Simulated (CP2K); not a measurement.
**GFN1-xTB run of C2H7NOSi (SMILES C/C=N\[SiH2]O)**

What is the vertical ionisation energy of C2H7NOSi at GFN1-xTB? 

The calculation is run with CP2K 2026.2.

2 further runs of the same task are left out: 1 that didn't finish, 1 set aside as unsound or not needed.

### Step 1. The molecule

C2H7NOSi: 12 atoms, total charge 0, spin state singlet. As SMILES, `C/C=N\[SiH2]O`. The coordinates come from a GFN2-xTB relaxation. This is one conformer, not always the lowest.

Bond lengths: C1–C2 1.493 Å, C2–N3 1.248 Å, N3–Si4 1.726 Å, Si4–O5 1.625 Å, C1–H6 1.089 Å, C1–H7 1.089 Å, C1–H8 1.086 Å, C2–H9 1.094 Å, Si4–H10 1.464 Å, Si4–H11 1.459 Å, O5–H12 0.953 Å. Some angles: C1–C2–N3 128.1°, C2–N3–Si4 135.7°, N3–Si4–O5 106.3°, C1–C2–H9 114.5°, N3–C2–H9 117.4°, C2–C1–H6 109.2°, C2–C1–H7 109.6°, C2–C1–H8 110.8°, N3–Si4–H10 103.7°, N3–Si4–H11 120.2°.

### Step 2. A single-point energy at GFN1-xTB

File gas.inp:

```
&force_eval
 method QUICKSTEP
 &dft
  # Quickstep
  &qs
   method XTB
   eps_default 1.0E-10
   &xtb
    gfn_type TBLITE
    &tblite
     method GFN1
    &end
    check_atomic_charges F
   &end
  &end
  &poisson
   periodic NONE
   poisson_solver ANALYTIC
  &end
  # SCF settings
  &scf
   scf_guess ATOMIC
   eps_scf 1.0E-07
   max_scf 150
   added_mos 8
   &diagonalization
    algorithm STANDARD
   &end
   &mixing
    method DIRECT_P_MIXING
    alpha 0.4
   &end
   &smear ON
    method FERMI_DIRAC
    electronic_temperature [K] 300
   &end
  &end
  # extra output
  &print
   &moments
    periodic F
    reference COM
    max_moment 1
   &end
   &mo ON
    energies T
    occupation_numbers T
    ndigits 6
    &each
     qs_scf 0
    &end
    add_last NUMERIC
   &end
   &hirshfeld OFF
   &end
  &end
 &end
 # structure
 &subsys
  # vacuum box
  &cell
   abc 16.2 15.2 16.5
   periodic NONE
  &end
  &coord
   C     -1.219810    -0.647300     1.322780
   C     -0.177960     0.412990     1.185400
   N      0.563370     0.643000     0.208030
   Si     0.835550    -0.082400    -1.333850
   O      1.130950     1.137790    -2.364930
   H     -0.972290    -1.285520     2.170160
   H     -2.185090    -0.186170     1.527770
   H     -1.281640    -1.247630     0.419500
   H     -0.069170     1.057630     2.062710
   H      2.012500    -0.925940    -1.118070
   H     -0.246870    -0.780040    -2.019090
   H      1.610460     1.903600    -2.060400
  &end
  &topology
   &center_coordinates
   &end
  &end
 &end
&end

&global
 project_name gas
 run_type ENERGY
 print_level MEDIUM
&end
```

On the command line:

```
OMP_NUM_THREADS=1 cp2k.psmp -i gas.inp > gas.out 2>&1
```

Log:

```text
CP2K| version string:                                       CP2K version 2026.2
[...]
 GLOBAL| Method name                                                        CP2K
[...]
 GLOBAL| Run type                                                         ENERGY
[...]
                             - Atoms:                                         12
[...]
                             - Spherical basis functions:                     39
[...]
 Number of electrons:                                                         30
[...]
  *** SCF run converged in    15 steps ***
[...]
  Fermi energy:                                                -0.30430798740173
[...]
 TB_DIPOLE| Moment [Debye]         -0.44629081       0.07235746       1.73681128
 TB_DIPOLE| Derivative [a.u.]       0.00000000       0.00000000       0.00000000
[...]
 ENERGY| Total FORCE_EVAL ( QS ) energy [hartree]            -17.836708016494669
[...]
```

Run time: 0.32 s. Hardware: 1 thread of Arm Neoverse V1, shared host.

### Step 3. The doublet cation, same level

File gas.inp:

```
&force_eval
  method Quickstep
  &dft
    charge 1
    multiplicity 2
    uks T
    # Quickstep
    &qs
      method XTB
      eps_default 1.0E-10
      &xtb
        gfn_type TBLITE
        &tblite
          method GFN1
        &end tblite
        check_atomic_charges F
      &end xtb
    &end qs
    &poisson
      periodic NONE
      poisson_solver ANALYTIC
    &end poisson
    &scf
      scf_guess ATOMIC
      eps_scf 1.0E-07
      max_scf 150
      added_mos 2
      &diagonalization
        algorithm STANDARD
      &end diagonalization
      &mixing
        method DIRECT_P_MIXING
        alpha 0.4
      &end mixing
    &end scf
    &print
      &moments
        periodic F
        reference COM
        max_moment 1
      &end moments
      &mo ON
        energies T
        occupation_numbers T
        ndigits 6
        &each
          qs_scf 0
        &end each
        add_last NUMERIC
      &end mo
      &hirshfeld OFF
      &end hirshfeld
    &end print
  &end dft
  # structure
  &subsys
    &cell
      abc [angstrom] 16.2 15.2 16.5
      periodic NONE
    &end cell
    &coord
      C     -1.219810    -0.647300     1.322780
      C     -0.177960     0.412990     1.185400
      N      0.563370     0.643000     0.208030
      Si     0.835550    -0.082400    -1.333850
      O      1.130950     1.137790    -2.364930
      H     -0.972290    -1.285520     2.170160
      H     -2.185090    -0.186170     1.527770
      H     -1.281640    -1.247630     0.419500
      H     -0.069170     1.057630     2.062710
      H      2.012500    -0.925940    -1.118070
      H     -0.246870    -0.780040    -2.019090
      H      1.610460     1.903600    -2.060400
    &end coord
    &topology
      &center_coordinates
      &end center_coordinates
    &end topology
  &end subsys
&end force_eval

&global
  project gas
  run_type ENERGY
  print_level MEDIUM
&end global
```

On the command line:

```
OMP_NUM_THREADS=1 cp2k.psmp -i gas.inp -o gas.out
```

Log:

```text
CP2K| version string:                                       CP2K version 2026.2
[...]
 GLOBAL| Method name                                                        CP2K
[...]
 GLOBAL| Run type                                                         ENERGY
[...]
                             - Atoms:                                         12
[...]
                             - Spherical basis functions:                     39
[...]
 Number of electrons:                                                         15
[...]
  *** SCF run converged in    24 steps ***
[...]
  Fermi energy:                                                -0.62309353113071
[...]
 TB_DIPOLE| Moment [Debye]         -1.27880983      -0.50087494       3.75441124
 TB_DIPOLE| Derivative [a.u.]       0.00000000       0.00000000       0.00000000
[...]
 ENERGY| Total FORCE_EVAL ( QS ) energy [hartree]            -17.328871877959212
[...]
```

It took 0.38 s on 1 thread of Arm Neoverse V1, shared host.

### Step 4. Outcome

Level: GFN1-xTB.

| quantity | value |
| --- | --- |
| singlet C2H7NOSi: total energy | -17.83671 Eh |
| singlet C2H7NOSi: dipole moment (from atomic charges alone) | 1.79 D |
| singlet C2H7NOSi: HOMO energy | -10.68 eV |
| singlet C2H7NOSi: LUMO energy | -7.38 eV |
| singlet C2H7NOSi: HOMO–LUMO gap | 3.29 eV |
| doublet cation: total energy | -17.32887 Eh |
| doublet cation: HOMO energy (highest over α and β) | -17.03 eV |
| doublet cation: LUMO energy (lowest over α and β) | -16.88 eV |
| vertical ionisation energy (to the doublet cation) | 13.819 eV |

In words: Removing an electron at fixed nuclei costs 13.82 eV (1333 kJ/mol). xTB total energies overstate such differences by several eV unless an empirical shift is taken off; none is applied here. The dipole (singlet C2H7NOSi) comes from point charges on the atoms alone, without atomic dipoles, so it is partial.
